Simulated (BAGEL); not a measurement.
**TiHOF3 (SMILES [OH][Ti]([F])([F])[F]): HF/3-21G (density fitting with qzvpp-jkfit)**

Aim: the vertical ionisation energy of TiHOF3 at HF/3-21G (density fitting with qzvpp-jkfit), from 2 runs. 

The calculation is run with BAGEL 1.2.2.

5 further runs of the same task are left out: 5 that didn't finish.

### Step 1. Starting point

TiHOF3 has 6 atoms, charge 0, and is taken as a singlet. As SMILES, `[OH][Ti]([F])([F])[F]`. The shape is that of a PBE0-D4/def2-TZVP optimisation.

Bond lengths: O1–Ti2 1.762 Å, Ti2–F3 1.749 Å, Ti2–F4 1.750 Å, Ti2–F5 1.750 Å, O1–H6 0.957 Å. Angles: O1–Ti2–F3 109.1°, O1–Ti2–F4 109.8°, O1–Ti2–F5 109.8°, F3–Ti2–F4 110.1°, F3–Ti2–F5 110.1°, F4–Ti2–F5 107.8°, Ti2–O1–H6 142.9°.

### Step 2. The energy at HF/3-21G (density fitting with qzvpp-jkfit)

hf.json

```json
{ "bagel" : [

{
  "title" : "molecule",
  "basis" : "3-21g",
  "df_basis" : "qzvpp-jkfit",
  "angstrom" : "true",
  "geometry" : [
    { "atom" : "O", "xyz" : [      -0.850000,       0.554100,       0.860000 ] },
    { "atom" : "Ti", "xyz" : [       0.347100,      -0.222700,      -0.172700 ] },
    { "atom" : "F", "xyz" : [       1.621000,      -0.884700,       0.826900 ] },
    { "atom" : "F", "xyz" : [      -0.409700,      -1.495500,      -1.105300 ] },
    { "atom" : "F", "xyz" : [       1.008200,       0.944500,      -1.296700 ] },
    { "atom" : "H", "xyz" : [      -1.674500,       1.040400,       0.841700 ] }
  ]
},

{ "title" : "hf" },

{ "title" : "print", "file" : "orbitals.molden", "orbitals" : "true" }

]}
```

Launch:

```
$ BAGEL_NUM_THREADS=1 BAGEL hf.json > hf.out
```

Log:

```text
* using 1 threads per process

  ===============================================================
  ===============================================================

  *** Geometry ***

  { "atom" : "O", "xyz" : [     -1.606267,      1.047097,      1.625164 ] },
  { "atom" : "Ti", "xyz" : [      0.655924,     -0.420842,     -0.326356 ] },
  { "atom" : "F", "xyz" : [      3.063246,     -1.671841,      1.562615 ] },
  { "atom" : "F", "xyz" : [     -0.774221,     -2.826085,     -2.088714 ] },
  { "atom" : "F", "xyz" : [      1.905222,      1.784846,     -2.450408 ] },
  { "atom" : "H", "xyz" : [     -3.164346,      1.966071,      1.590582 ] },

  Number of auxiliary basis functions:      590

  Since a DF basis is specified, we compute 2- and 3-index integrals:
    o Being stored without compression. Storage requirement is 0.020 GB

  Number of basis functions:       65
  Number of electrons      :       58

    * METHOD: MOLECULE                             0.30

  *** RHF ***

  === Nuclear Repulsion ===
   330.3233350478

      * DIIS with orbital gradients will be used.

  === RHF iteration (3-21g) ===
      0      -1215.74387690          0.03918651           0.08
      1      -1215.58555438          0.05530509           0.08
      2      -1216.27928541          0.00301085           0.08
      3      -1216.28252037          0.00063272           0.08
      4      -1216.28274094          0.00018185           0.08
      5      -1216.28276709          0.00008588           0.08
      6      -1216.28277293          0.00003063           0.07
      7      -1216.28277403          0.00001145           0.08
      8      -1216.28277416          0.00000207           0.07
      9      -1216.28277417          0.00000080           0.07
     10      -1216.28277417          0.00000043           0.07
     11      -1216.28277417          0.00000020           0.07
     12      -1216.28277417          0.00000006           0.07
     13      -1216.28277417          0.00000003           0.07
     14      -1216.28277417          0.00000001           0.07
     15      -1216.28277417          0.00000001           0.07
    * SCF iteration converged.

    * Permanent dipole moment:
           (    0.951631,    -0.574834,    -0.176395) a.u.

    * METHOD: HF                                   1.40

    * METHOD: PRINT                                0.01

  ===============================================================
```

Wall time 1.9 s (1 thread of Arm Neoverse V1, shared host); peak memory 0.12 GiB.

### Step 3. The doublet cation

Edit hf.json of step 2 so:

```diff
@@ -17,5 +17,13 @@
 
-{ "title" : "hf" },
+{
+  "title" : "uhf",
+  "charge" : 1,
+  "nopen" : 1
+},
 
-{ "title" : "print", "file" : "orbitals.molden", "orbitals" : "true" }
+{
+  "title" : "print",
+  "file" : "orbitals.molden",
+  "orbitals" : "true"
+}
```

Launch:

```
$ BAGEL_NUM_THREADS=1 BAGEL hf.json > hf.out
```

Log:

```text
* using 1 threads per process

  ===============================================================
  ===============================================================

  *** Geometry ***

  { "atom" : "O", "xyz" : [     -1.606267,      1.047097,      1.625164 ] },
  { "atom" : "Ti", "xyz" : [      0.655924,     -0.420842,     -0.326356 ] },
  { "atom" : "F", "xyz" : [      3.063246,     -1.671841,      1.562615 ] },
  { "atom" : "F", "xyz" : [     -0.774221,     -2.826085,     -2.088714 ] },
  { "atom" : "F", "xyz" : [      1.905222,      1.784846,     -2.450408 ] },
  { "atom" : "H", "xyz" : [     -3.164346,      1.966071,      1.590582 ] },

  Number of auxiliary basis functions:      590

  Since a DF basis is specified, we compute 2- and 3-index integrals:
    o Being stored without compression. Storage requirement is 0.020 GB

  Number of basis functions:       65
  Number of electrons      :       58

    * METHOD: MOLECULE                             0.30

  *** Open-shell HF ***

  === Nuclear Repulsion ===
   330.3233350478

      * DIIS with orbital gradients will be used.

  === UHF iteration (3-21g) ===
      0      -1215.34750669          0.07044140           0.15
      1      -1214.66298814          0.15104826           0.15
      2      -1215.19366359          0.08947552           0.14
      3      -1215.85055572          0.00910874           0.15
      4      -1215.85732368          0.00168264           0.14
      5      -1215.85785241          0.00066446           0.15
      6      -1215.85797351          0.00028325           0.15
      7      -1215.85799901          0.00014479           0.15
      8      -1215.85800514          0.00005101           0.15
      9      -1215.85800619          0.00001756           0.15
     10      -1215.85800630          0.00000964           0.15
     11      -1215.85800633          0.00000420           0.15
     12      -1215.85800635          0.00000155           0.15
     13      -1215.85800636          0.00000081           0.15
     14      -1215.85800637          0.00000050           0.15
     15      -1215.85800637          0.00000027           0.15
     16      -1215.85800637          0.00000020           0.15
     17      -1215.85800637          0.00000018           0.15
     18      -1215.85800637          0.00000017           0.15
     19      -1215.85800637          0.00000017           0.15
     20      -1215.85800637          0.00000016           0.15
     21      -1215.85800637          0.00000016           0.15
     22      -1215.85800637          0.00000015           0.15
     23      -1215.85800637          0.00000015           0.15
     24      -1215.85800637          0.00000014           0.15
     25      -1215.85800637          0.00000012           0.14
     26      -1215.85800637          0.00000008           0.14
     27      -1215.85800637          0.00000006           0.15
     28      -1215.85800637          0.00000005           0.14
     29      -1215.85800637          0.00000003           0.15
     30      -1215.85800637          0.00000003           0.15
     31      -1215.85800637          0.00000002           0.15
     32      -1215.85800637          0.00000002           0.15
     33      -1215.85800637          0.00000002           0.15
     34      -1215.85800637          0.00000001           0.15
     35      -1215.85800637          0.00000001           0.15
     36      -1215.85800637          0.00000001           0.15
     37      -1215.85800637          0.00000001           0.14
    * SCF iteration converged.

    * S^2 (UHF) is 0.7546

    * Permanent dipole moment:
           (    2.435475,    -1.528930,    -1.338021) a.u.

    * METHOD: UHF                                  5.82

    * METHOD: PRINT                                0.01

  ===============================================================
```

Run time: 6.3 s. Hardware: 1 thread of Arm Neoverse V1, shared host; peak memory 0.12 GiB.

### Step 4. What came out

At HF/3-21G (density fitting with qzvpp-jkfit):

| quantity | value |
| --- | --- |
| singlet TiHOF3: total energy | -1216.28277 Eh |
| singlet TiHOF3: dipole moment | 2.86 D |
| singlet TiHOF3: HOMO energy | -14.55 eV |
| singlet TiHOF3: LUMO energy | 1.46 eV |
| singlet TiHOF3: HOMO–LUMO gap | 16.01 eV |
| doublet cation: total energy | -1215.85801 Eh |
| doublet cation: ⟨S²⟩ | 0.755 |
| vertical ionisation energy (to the doublet cation) | 11.559 eV |

What this shows: Removing an electron at fixed nuclei costs 11.56 eV (1115 kJ/mol). The negative HOMO energy of the first species, 14.55 eV, lies 2.99 eV above that difference.
